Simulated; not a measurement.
# Y3Si2: a trial structure relaxed, part 2 of 2

Where does Y3Si2 go from the start given, Ga3Ni2 type (P-3m1, No. 164)?

DFT PBE, scalar-relativistic, plane waves, PAW. The steps go on from the part before.

**4. Full relaxation**

The input, input.yaml:

```yaml
crystal:
  lattice:
    - [4.9165502086, 0.0, 0.0]
    - [-2.4582751043, 4.2578573796, 0.0]
    - [0.0, 0.0, 6.066389822]
  atoms:
    - { symbol: "Y", position: [0.0, 0.0, 0.0] }
    - { symbol: "Y", position: [0.3333333333, 0.6666666667, 0.6826071503] }
    - { symbol: "Y", position: [0.6666666667, 0.3333333333, 0.3173928497] }
    - { symbol: Si, position: [0.3333333333, 0.6666666667, 0.2018000596] }
    - { symbol: Si, position: [0.6666666667, 0.3333333333, 0.7981999404] }
basis:
  ecutwfc: 420
kpoints:
  mp_grid: { grid: [12, 12, 6] }
hamiltonian:
  xc: pbe
scf:
  occupations: { method: gaussian, width: 0.1 }
output:
  forces: true
  stress: true
  eigenvalues: true
  write_density: true
  write_potential: true
  elf: true
  volumetric_format: npy
relax:
  adjacent_minimum: "off"
  f_tol: 0.01
  max_steps: 80
  cell: { stress_tol: 0.05 }
```

Started as:

```bash
> dft run input.yaml --threads 1 --pin off --max-ram 2560MiB --backend cpu --events-out ev --progress --plain --runs-dir out
```

What it wrote (excerpt; [...] marks lines left out):

```text
Warning: RAYON_NUM_THREADS=1 ignored (pool sized by the plan → 1); use --threads N
[...]
Pseudopotentials: kind: paw
Pseudopotential: Y, paw, valence charge 11, recommended cutoff 420 eV (normal), Y.paw
Pseudopotential: Si, paw, valence charge 4, recommended cutoff 420 eV (normal), Si.paw
Functional definition: PBE
[...]
Crystal: 5 atoms, lattice volume = 126.994 Å³
Basis set: ecut = 420 eV, 2463 PW (Γ), exchange–correlation on 72×72×90 points (8 copies of the dense FFT grid, shifted against one another)
Bands: 26, of which v1, the nominal top of the filled ones, is band 21 counted from 1 (20 counted from 0)
Symmetry: 12 space group operations
Space group: P-3m1 (ITA 164), of the structure as read, at distance tolerance 5.0e-5 Å
k-points: 100 of 864
[...]
SCF iter   1: F=—  HF=-12820.570596 eV  |F-HF|=—  |Δ(HF+E_count)|=         —  Δρ=3.38e-3  dr2=6.87e-2  ethr=1.77e-3  ⟨swp⟩=5.7  Hψ=11165  notcnv=0
[...]
       -0.000000      -0.000000      -0.012421
  P = ⅓ Tr σ = -0.0045 GPa (-0.045 kbar)
--- Band table (eV; the first three rows and the last of 100) ---
[... band rows left out ...]
[...]
--- Relaxed structure (4 steps of the walk, 4 accepted, 1 SCFs on fresh bases) ---
  F+E_penalty+E_count = -12820.55753728 eV   max|allowed force component| = 3.846e-3 eV/Å   (the final SCF, on the basis selected at the relaxed cell)
  cell:  # Å, volume = 127.3512 Å³
    - [4.899929387139682, 0.0, 0.0]
    - [-2.449964693569841, 4.24346332601288, -2.719065760677048e-35]
    - [0.0, -3.8739937450447924e-35, 6.124813060640817]
  atoms:
    - { symbol: Y, position: [-8.300694585208863e-36, -4.5232373296673057e-36, 1.4297823968431477e-20] }
    - { symbol: Y, position: [0.3333333333333333, 0.6666666666666666, 0.6803277816116762] }
    - { symbol: Y, position: [0.6666666666666666, 0.3333333333333333, 0.31967221838832355] }
    - { symbol: Si, position: [0.3333333333333333, 0.6666666666666666, 0.20133928149908412] }
    - { symbol: Si, position: [0.6666666666666666, 0.3333333333333333, 0.7986607185009156] }
```

Run time: 92 s. Hardware: 1 thread of Arm Neoverse V2, shared host; peak memory 0.55 GiB.

Step by step:

| step | energy from step 1 (eV/cell) | largest force component (eV/Å) | pressure (GPa) | volume (Å³) |
| --- | --- | --- | --- | --- |
| 1 | 0.0000 | 0.0323 | 0.15 | 126.99 |
| 2 | -0.0026 | 0.0167 | -0.09 | 127.42 |
| 3 | -0.0028 | 0.0166 | 0.09 | 127.20 |
| 4 | -0.0029 | 0.0039 | 0.00 | 127.35 |
| 5 | -0.0029 | 0.0038 | 0.00 | 127.35 |

Step 1 is the start. Step 5 repeats the geometry before it on a plane-wave basis chosen anew for that cell, so its energy need not be comparable with the rows above.

|  | before | after | change |
| --- | --- | --- | --- |
| a (Å) | 4.917 | 4.900 | -0.3 % |
| b (Å) | 4.917 | 4.900 | -0.3 % |
| c (Å) | 6.066 | 6.125 | +1.0 % |
| volume (Å³/atom) | 25.40 | 25.47 | +0.3 % |
| shortest distance (Å) | 2.917 | 2.920 | +0.1 % |
| space group (0.01 Å) | P-3m1 | P-3m1 | same |

Forces and stress were held to the start's 12 operations: a distortion of lower symmetry was not tested.

Density in a lattice plane of the grid's cell (edges 4.90 and 6.12 Å, at 0.333 of the third edge), which holds Y and Si.

Ten even steps from ' ' (0.06 e/Å³) to '@' (3.64 e/Å³):
```
                                        
                                        
                                        
                                        
                                        
                                        
                                        
                                        
                                        
                                        
                      ..::----::..      
                    ..==##%%%%**--..    
                    --##@@@@@@@@++::    
                  ..--##@@@@@@@@++::    
                    ::++%%@@@@##--..    
                      ::--====--..      
                          ....          
                                        
                                        
                                        
```
Columns run along the first of these edges and rows up along the second, over one cell in 20 and 20 even steps from the bottom left corner. Atoms in the plane (fractional): Y at (0.67, 0.32), Si at (0.67, 0.80).

ELF in the same plane.

Ten even steps from ' ' (0.05) to '@' (0.85):
```
::..        ..::++##%%%%%%%%%%%%%%%%**==
--..      ..::==##%%%%%%##****##%%%%%%**
++::..    ..--**%%@@%%**------==##@@%%##
++::..    ..--**%%@@%%++--====--**@@@@%%
++::      ..--**%%@@%%**------==##@@@@##
--..        ::++##@@@@%%**++++##@@@@%%##
::          ..==**%%@@@@%%%%%%@@@@@@%%**
::          ..--++##################**==
..          ..::------::::::::::------::
..................    ..::::::....  ....
..::--------::..    ::++%%%%%%##==..    
::==******++--..  ::**@@@@@@@@@@%%++..  
::**##%%%%##++::  --%%@@%%**##@@@@##::  
--##%%@@@@%%**::  --%%@@%%++**@@@@##::..
++##%%@@@@%%##--..::**@@@@@@@@@@@@++....
++##%%%%%%%%##==....--**@@@@@@%%++..  ::
++**********++==::    ..--====::..  ..--
----------------::....            ..::::
::..........::::::----============----::
....        ..::--++**##%%%%%%%%##**==::
```
Columns run along the first of these edges and rows up along the second, over one cell in 20 and 20 even steps from the bottom left corner. Atoms in the plane (fractional): Y at (0.67, 0.32), Si at (0.67, 0.80).

Both are smooth fields of the valence electrons: close to the nuclei they are not physical.

Maxima of ELF outside the ion cores: 0.84 beside Si, off the lines to its neighbours, 1.2 Å from Si; 0.78 in the shell around Si, 1.1 Å from Si.

**5. Results**

What follows sums up all 2 parts. Changes of volume or cell count from the first structure of part 1.

Formation energies count from the elements, computed with the same settings in runs not shown here.

| quantity | value |
| --- | --- |
| cell | a = 4.900 Å, b = 4.900 Å, c = 6.125 Å, α = 90.00°, β = 90.00°, γ = 120.00° |
| space group | P-3m1 (No. 164) |
| volume | 25.47 Å³/atom |
| gap on the mesh | none (metal) |
| formation energy from the elements | -0.585 eV/atom |

**Reading.** The space group stayed P-3m1, and from the first guess the volume went from 21.11 to 25.47 Å³/atom. With -0.59 eV/atom it lies under the elements, which doesn't yet make it stable against other compounds of them.
